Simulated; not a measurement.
# CsTi3Pb (element-swapped structure): how the settings move a relaxation

Question: which choices in the input matter for CsTi3Pb (element-swapped structure)?

Computed with an electronic-structure code (reference: DFT r2SCAN, plane waves, PAW, scalar-relativistic, no spin polarisation, unless a step's input says otherwise).

## 1. Starting point

Symmetry: Pm-3m, No. 221, cubic system. The conventional cell has a = 5.204 Å, b = 5.204 Å, c = 5.204 Å, α = 90.00°, β = 90.00°, γ = 90.00°. Around Ti (site symmetry 4/mmm) lie 2 Pb at 2.60 Å. Around Cs (site symmetry m-3m) lie 12 Ti at 3.68 Å. Pb (site symmetry m-3m) has 6 Ti at 2.60 Å as nearest neighbours.

Coordinates:

```
Ti Cs Pb
1.0
     5.20385    0.00000    0.00000
     0.00000    5.20385    0.00000
     0.00000    0.00000    5.20385
Ti Cs Pb
3 1 1
Direct
  0.00000 0.50000 0.50000
  0.50000 0.00000 0.50000
  0.50000 0.50000 0.00000
  0.00000 0.00000 0.00000
  0.50000 0.50000 0.50000
```

## 2. Reference

input.yaml

```yaml
crystal:
  lattice:
    - [5.203855, 0.0, 0.0]
    - [0.0, 5.203855, 0.0]
    - [0.0, 0.0, 5.203855]
  atoms:
    - { symbol: Ti, position: [0.0, 0.5, 0.5] }
    - { symbol: Ti, position: [0.5, 0.0, 0.5] }
    - { symbol: Ti, position: [0.5, 0.5, 0.0] }
    - { symbol: Cs, position: [0.0, 0.0, 0.0] }
    - { symbol: Pb, position: [0.5, 0.5, 0.5] }
  symmetry: { tolerance: 0.0003 }
kpoints:
  mp_grid: { grid: [4, 4, 4], shift: [0, 0, 0] }
magnetization:
  spin_polarized: false
scf:
  occupations: { method: methfessel_paxton, width: 0.011 }
hamiltonian:
  pseudopotentials: { kind: paw }
  xc: r2scan
basis:
  ecutwfc: 500
output:
  forces: true
  stress: true
  eigenvalues: true
  write_density: true
  write_potential: true
  elf: true
  volumetric_format: npy
relax:
  max_steps: 40
  cell: {}
```

Launch:

```sh
> dft run input.yaml --threads 1 --pin off --max-ram 2560MiB --backend cpu --events-out ev --progress --plain --runs-dir out
```

What it wrote, cut to the lines that bear on the results:

```text
Warning: RAYON_NUM_THREADS=1 ignored (pool sized by the plan → 1); use --threads N
[...]
Pseudopotentials: kind: paw
Pseudopotential: Ti, paw, valence charge 12, recommended cutoff 500 eV (meta_gga), Ti.paw
Pseudopotential: Cs, paw, valence charge 9, recommended cutoff 500 eV (meta_gga), Cs.paw
Pseudopotential: Pb, paw, valence charge 14, recommended cutoff 500 eV (meta_gga), Pb.paw
Functional definition: r2SCAN
[...]
Crystal: 5 atoms, lattice volume = 140.921 Å³
Basis set: ecut = 500 eV, 3695 PW (Γ), exchange–correlation on 160×160×160 points (64 copies of the dense FFT grid, shifted against one another)
Bands: 36, of which v1, the nominal top of the filled ones, is band 30 counted from 1 (29 counted from 0)
Symmetry: 48 space group operations
Space group: Pm-3m (ITA 221), of the structure as read, at distance tolerance 1.6e-3 Å
k-points: 10 of 64
[...]
SCF iter   1: F=—  HF=-25112.301694 eV  |F-HF|=—  |Δ(HF+E_count)|=         —  Δρ=1.04e-2  dr2=1.43e-1  dr2_τ=6.20e-2  ethr=1.77e-3  ⟨swp⟩=6.4  Hψ=1678  notcnv=0
[...]
relax step   1: F+E_penalty+E_count = -25112.43414877 eV  Δ(F+E_penalty+E_count) = +0.000e0 eV  max|allowed force component| = 4.951e-29 eV/Å  Δτ_max = 0.0000 Å  P = +5.337 GPa  Ω = 140.921 Å³  (9 SCF iters, dr2 threshold 1.00e-7 eV, accepted)
[...]
Free energy (F): -25112.666940 eV
[...]
E sigma→0 (E₀):  -25112.666956 eV
Entropy (-TS):   0.000066 eV (0.013 meV/atom)
Fermi energy:    8.309097 eV
[...]
--- Forces (eV/Å), atoms counted from 1 ---
  atom   1  Ti     0.00000000    -0.00000000    -0.00000000
  atom   2  Ti     0.00000000     0.00000000     0.00000000
  atom   3  Ti     0.00000000     0.00000000    -0.00000000
  atom   4  Cs     0.00000000     0.00000000    -0.00000000
  atom   5  Pb     0.00000000     0.00000000     0.00000000
[...]
--- Stress (GPa, compression-positive) ---
        0.015943      -0.000000       0.000000
       -0.000000       0.015943      -0.000000
        0.000000      -0.000000       0.015943
  P = ⅓ Tr σ = 0.0159 GPa (0.159 kbar)
--- Band table (eV; the first three rows and the last of 10) ---
[...]
--- Relaxed structure (4 steps of the walk, 4 accepted, 1 SCFs on fresh bases) ---
  F+E_penalty+E_count = -25112.66693960 eV   max|allowed force component| = 9.382e-29 eV/Å   (the final SCF, on the basis selected at the relaxed cell)
  cell:  # Å, volume = 156.1919 Å³
    - [5.385419316366998, 2.359264181874364e-33, 1.6691392851356043e-33]
    - [2.616054841125995e-33, 5.385419316366996, 2.5679065925163143e-34]
    - [1.6691392851356043e-33, 3.851859888774472e-34, 5.385419316366998]
  atoms:
    - { symbol: Ti, position: [-7.710349338325697e-38, 0.49999999999999994, 0.49999999999999994] }
    - { symbol: Ti, position: [0.49999999999999994, -3.8551747223755625e-37, 0.49999999999999994] }
    - { symbol: Ti, position: [0.49999999999999994, 0.49999999999999994, -1.542069887525278e-37] }
    - { symbol: Cs, position: [7.633245950507394e-36, -7.710349443293225e-37, -1.3107594055550768e-36] }
    - { symbol: Pb, position: [0.49999999999999994, 0.49999999999999994, 0.49999999999999994] }
```

It took 54 s on 1 thread of Arm Neoverse V1, shared host; peak memory 0.72 GiB.

## 3. Changing settings: chi_scale 0.1, scf.algorithm density_mixing, ecutwfc 700 eV

Changes to input.yaml since step 2:

```diff
@@ -18,2 +18,4 @@
   occupations: { method: methfessel_paxton, width: 0.011 }
+  initial_density: { chi_scale: 0.1 }
+  algorithm: density_mixing
 hamiltonian:
@@ -22,3 +24,3 @@
 basis:
-  ecutwfc: 500
+  ecutwfc: "700 eV"
 output:
```

Launch:

```sh
> dft run input.yaml --threads 1 --pin off --max-ram 2560MiB --backend cpu --events-out ev --progress --plain --runs-dir out
```

What it wrote, cut to the lines that bear on the results:

```text
Warning: RAYON_NUM_THREADS=1 ignored (pool sized by the plan → 1); use --threads N
[...]
[... 5 set-up lines as earlier in the session ...]
[...]
Crystal: 5 atoms, lattice volume = 140.921 Å³
Basis set: ecut = 700 eV, 6031 PW (Γ), exchange–correlation on 180×180×180 points (64 copies of the dense FFT grid, shifted against one another)
Bands: 36, of which v1, the nominal top of the filled ones, is band 30 counted from 1 (29 counted from 0)
[... 2 set-up lines as earlier in the session ...]
k-points: 10 of 64
[...]
        0.002457      -0.000000      -0.000000
       -0.000000       0.002457      -0.000000
       -0.000000      -0.000000       0.002457
  P = ⅓ Tr σ = 0.0025 GPa (0.025 kbar)
--- Band table (eV; the first three rows and the last of 10) ---
[...]
--- Relaxed structure (4 steps of the walk, 4 accepted, 1 SCFs on fresh bases) ---
  F+E_penalty+E_count = -25112.67437227 eV   max|allowed force component| = 3.190e-29 eV/Å   (the final SCF, on the basis selected at the relaxed cell)
  cell:  # Å, volume = 156.2533 Å³
    - [5.3861247904563045, -1.9901276092001435e-33, 2.0543252740130515e-33]
    - [-7.061743129419865e-34, 5.3861247904563045, 1.2839532962581572e-34]
    - [5.135813185032629e-34, 2.5679065925163143e-34, 5.3861247904563045]
  atoms:
    - { symbol: Ti, position: [2.31310484653326e-37, 0.5, 0.5] }
    - { symbol: Ti, position: [0.5, -7.710349421355133e-38, 0.5] }
    - { symbol: Ti, position: [0.5, 0.5, -1.542069888473361e-37] }
    - { symbol: Cs, position: [6.399590039491278e-36, -2.0046908555305685e-36, -1.310759405551711e-36] }
    - { symbol: Pb, position: [0.5, 0.5, 0.5] }
```

Wall time 80 s (1 thread of Arm Neoverse V1, shared host); peak memory 1 GiB.

Changing the start, solver and cutoff moves the energy by -1.5 meV/atom, and the final volume goes from 156.19 to 156.25 Å³. More plane waves (700 against 500 eV) lower the energy, so the reference carries about that much basis error. Cost: 37 SCF cycles against 36, 80 s against 54 s.

## 4. Variant: occupations.width 0.2, hubbard.sites [{species: Ti, l: d, u_eff: 2.0}], hubbard.double_counting amf

Changes to input.yaml since step 2:

```diff
@@ -17,3 +17,3 @@
 scf:
-  occupations: { method: methfessel_paxton, width: 0.011 }
+  occupations: { method: methfessel_paxton, width: 0.2 }
 hamiltonian:
@@ -21,2 +21,3 @@
   xc: r2scan
+  hubbard: { sites: [{ species: Ti, l: d, u_eff: 2.0 }], double_counting: amf }
 basis:
@@ -27,6 +28,2 @@
   eigenvalues: true
-  write_density: true
-  write_potential: true
-  elf: true
-  volumetric_format: npy
 relax:
```

Launch:

```sh
> dft run input.yaml --threads 1 --pin off --max-ram 2560MiB --backend cpu --events-out ev --progress --plain --runs-dir out
```

What it wrote, cut to the lines that bear on the results:

```text
Warning: RAYON_NUM_THREADS=1 ignored (pool sized by the plan → 1); use --threads N
[...]
Ti: projections on atomic orbitals take those of the free atom [Ne] 3s2 3p6 3d2 4s2, of charge +0.00 (hamiltonian.pseudopotentials.projection_atoms); the dataset's partial waves leave at most 4.1e-7 of an orbital's norm unspanned inside its sphere
Cs: projections on atomic orbitals take those of the free atom [Kr 4d10] 5s2 5p6 6s1, of charge +0.00 (hamiltonian.pseudopotentials.projection_atoms); the dataset's partial waves leave at most 8.5e-6 of an orbital's norm unspanned inside its sphere
Pb: projections on atomic orbitals take those of the free atom [Xe 4f14] 5d10 6s2 6p2, of charge +0.00 (hamiltonian.pseudopotentials.projection_atoms); the dataset's partial waves leave at most 2.1e-5 of an orbital's norm unspanned inside its sphere
[...]
[... 1 set-up line as earlier in the session ...]
[...]
        0.009930       0.000000      -0.000000
        0.000000       0.009930      -0.000000
       -0.000000      -0.000000       0.009930
  P = ⅓ Tr σ = 0.0099 GPa (0.099 kbar)
--- Band table (eV; the first three rows and the last of 10) ---
[...]
Occupation matrices written to <dir>
--- Relaxed structure (5 steps of the walk, 5 accepted, 1 SCFs on fresh bases) ---
  F+E_penalty+E_count = -25114.02146387 eV   max|allowed force component| = 4.077e-29 eV/Å   (the final SCF, on the basis selected at the relaxed cell)
  cell:  # Å, volume = 173.5331 Å³
    - [5.577772272617005, -3.5308715647099315e-33, 1.5407439555097887e-33]
    - [-2.760499586955038e-33, 5.577772272617005, 5.135813185032629e-34]
    - [1.2839532962581573e-33, 8.9876730738071e-34, 5.577772272617005]
  atoms:
    - { symbol: Ti, position: [-4.0864852048074255e-36, 0.5, 0.5] }
    - { symbol: Ti, position: [0.5, -7.71034944245661e-38, 0.5] }
    - { symbol: Ti, position: [0.5, 0.5, -1.927587356783546e-38] }
    - { symbol: Cs, position: [1.3454559780583678e-35, -4.626209666535535e-37, -1.9275873604306048e-38] }
    - { symbol: Pb, position: [0.5, 0.5, 0.5] }
```

Wall time 83 s (1 thread of Arm Neoverse V1, shared host); peak memory 0.93 GiB.

Changing the smearing and Hubbard U moves the energy by -272.2 meV/atom (σ→0 values), and the final volume goes from 156.19 to 173.53 Å³. The U term adds an energy of its own, so the shift says nothing about which run is better.

## 5. Variant: lower_state_search light, xc lda

Changes to input.yaml since step 2:

```diff
@@ -18,5 +18,6 @@
   occupations: { method: methfessel_paxton, width: 0.011 }
+  lower_state_search: light
 hamiltonian:
   pseudopotentials: { kind: paw }
-  xc: r2scan
+  xc: lda
 basis:
```

Launch:

```sh
> dft run input.yaml --threads 1 --pin off --max-ram 2560MiB --backend cpu --events-out ev --progress --plain --runs-dir out
```

What it wrote, cut to the lines that bear on the results:

```text
Warning: RAYON_NUM_THREADS=1 ignored (pool sized by the plan → 1); use --threads N
[...]
[... 1 set-up line as earlier in the session ...]
Pseudopotential: Ti, paw, valence charge 12, recommended cutoff 420 eV (normal), Ti.paw
Pseudopotential: Cs, paw, valence charge 9, recommended cutoff 420 eV (normal), Cs.paw
Pseudopotential: Pb, paw, valence charge 14, recommended cutoff 420 eV (normal), Pb.paw
Functional definition: SPW92
[...]
Crystal: 5 atoms, lattice volume = 140.921 Å³
Basis set: ecut = 500 eV, 3695 PW (Γ)
Bands: 36, of which v1, the nominal top of the filled ones, is band 30 counted from 1 (29 counted from 0)
[... 2 set-up lines as earlier in the session ...]
k-points: 10 of 64
[...]
SCF iter   1: F=—  HF=-24451.005314 eV  |F-HF|=—  |Δ(HF+E_count)|=         —  Δρ=6.30e-3  dr2=5.48e-2  ethr=1.77e-3  ⟨swp⟩=6.2  Hψ=1657  notcnv=0
[...]
--- Stress (GPa, compression-positive) ---
       -0.003502      -0.000000      -0.000000
       -0.000000      -0.003502      -0.000000
       -0.000000      -0.000000      -0.003502
  P = ⅓ Tr σ = -0.0035 GPa (-0.035 kbar)
--- Band table (eV; the first three rows and the last of 10) ---
[...]
--- Relaxed structure (3 steps of the walk, 3 accepted, 1 SCFs on fresh bases) ---
  F+E_penalty+E_count = -24451.00698865 eV   max|allowed force component| = 2.482e-29 eV/Å   (the final SCF, on the basis selected at the relaxed cell)
  cell:  # Å, volume = 144.4548 Å³
    - [5.246995007679094, -1.3240768367662246e-34, 5.135813185032629e-34]
    - [-1.3240768367662246e-34, 5.246995007679094, 0.0]
    - [5.135813185032629e-34, 0.0, 5.246995007679094]
  atoms:
    - { symbol: Ti, position: [-2.2697341181945343e-36, 0.5, 0.5] }
    - { symbol: Ti, position: [0.5, -1.9757770445956424e-37, 0.5] }
    - { symbol: Ti, position: [0.5, 0.5, -4.337071557098203e-38] }
    - { symbol: Cs, position: [1.0066824991568307e-35, 1.3975008364384141e-37, -3.325088198263109e-37] }
    - { symbol: Pb, position: [0.5, 0.5, 0.5] }
```

Wall time 21 s (1 thread of Arm Neoverse V1, shared host); peak memory 0.44 GiB.

Total energies don't compare across a change of functional; the final volume goes from 156.19 to 144.45 Å³. The search for lower states changed too. Cost: 26 SCF cycles against 36, 21 s against 54 s.

## 6. Variant: hubbard.sites [{species: Ti, l: d, u_eff: 1.0}], hubbard.double_counting amf

Changes to input.yaml since step 2:

```diff
@@ -21,2 +21,3 @@
   xc: r2scan
+  hubbard: { sites: [{ species: Ti, l: d, u_eff: 1.0 }], double_counting: amf }
 basis:
@@ -27,6 +28,2 @@
   eigenvalues: true
-  write_density: true
-  write_potential: true
-  elf: true
-  volumetric_format: npy
 relax:
```

Launch:

```sh
> dft run input.yaml --threads 1 --pin off --max-ram 2560MiB --backend cpu --events-out ev --progress --plain --runs-dir out
```

What it wrote, cut to the lines that bear on the results:

```text
Warning: RAYON_NUM_THREADS=1 ignored (pool sized by the plan → 1); use --threads N
Ti: projections on atomic orbitals take those of the free atom [Ne] 3s2 3p6 3d2 4s2, of charge +0.00 (hamiltonian.pseudopotentials.projection_atoms); the dataset's partial waves leave at most 4.1e-7 of an orbital's norm unspanned inside its sphere
Cs: projections on atomic orbitals take those of the free atom [Kr 4d10] 5s2 5p6 6s1, of charge +0.00 (hamiltonian.pseudopotentials.projection_atoms); the dataset's partial waves leave at most 8.5e-6 of an orbital's norm unspanned inside its sphere
Pb: projections on atomic orbitals take those of the free atom [Xe 4f14] 5d10 6s2 6p2, of charge +0.00 (hamiltonian.pseudopotentials.projection_atoms); the dataset's partial waves leave at most 2.1e-5 of an orbital's norm unspanned inside its sphere
[...]
[... 1 set-up line as earlier in the session ...]
[...]
        0.016890       0.000000      -0.000000
        0.000000       0.016890      -0.000000
       -0.000000      -0.000000       0.016890
  P = ⅓ Tr σ = 0.0169 GPa (0.169 kbar)
--- Band table (eV; the first three rows and the last of 10) ---
[...]
Occupation matrices written to <dir>
--- Relaxed structure (4 steps of the walk, 4 accepted, 1 SCFs on fresh bases) ---
  F+E_penalty+E_count = -25112.89764140 eV   max|allowed force component| = 3.897e-29 eV/Å   (the final SCF, on the basis selected at the relaxed cell)
  cell:  # Å, volume = 156.9031 Å³
    - [5.393581053743397, -1.7493863661517393e-33, -2.5679065925163146e-33]
    - [-1.7493863661517393e-33, 5.393581053743397, 0.0]
    - [-2.4395112628904986e-33, 0.0, 5.393581053743397]
  atoms:
    - { symbol: Ti, position: [1.4649663943463057e-36, 0.5, 0.5] }
    - { symbol: Ti, position: [0.5, -5.01172714063434e-37, 0.5] }
    - { symbol: Ti, position: [0.5, 0.5, -1.5420698888830424e-37] }
    - { symbol: Cs, position: [1.4649663944052333e-36, -3.084139778015036e-37, -1.3107594055225389e-36] }
    - { symbol: Pb, position: [0.5, 0.5, 0.5] }
```

Caution: the run may have ended on a state that is not the lowest.

It took 2.6 min on 1 thread of Arm Neoverse V1, shared host; peak memory 0.81 GiB.

Changing the Hubbard U moves the energy by -46.1 meV/atom, and the final volume goes from 156.19 to 156.90 Å³. The U term adds an energy of its own, so the shift says nothing about which run is better.

## 7. Side by side

```tsv
run	ending	energy change	pressure (GPa)	gap (eV)	force (eV/Å)	cycles	time
reference	converged	0	0.0	0.00	0.00	36	54 s
1: chi_scale 0.1, scf.algorithm density_mixing, ecutwfc 700 eV	converged	-1.5 meV/atom	0.0	0.00	0.00	37	80 s
2: occupations.width 0.2, hubbard.sites [{species: Ti, l: d, u_eff: 2.0}], hubbard.double_counting amf	converged	-272.2 meV/atom (σ→0) (U changed: no physical gain or loss)	0.0	0.00	0.00	61	83 s
3: lower_state_search light, xc lda	converged	not comparable	0.0	0.00	0.00	26	21 s
4: hubbard.sites [{species: Ti, l: d, u_eff: 1.0}], hubbard.double_counting amf	converged	-46.1 meV/atom (U changed: no physical gain or loss)	0.0	0.00	0.00	144	2.6 min
```

Times don't compare one to one where runs were asked for different outputs or read a saved state (see the inputs); cycles may leave out searches for a lower state.

«chi_scale 0.1, scf.algorithm density_mixing, ecutwfc 700 eV» moves the energy by -1.5 meV/atom. A changed U is a change of model: its shifts are not errors of convergence.

The reference has limits of its own: it is run without spin, though an odd electron count or open d shells could carry moments; its mesh is coarse for a cell with so small a gap or none.
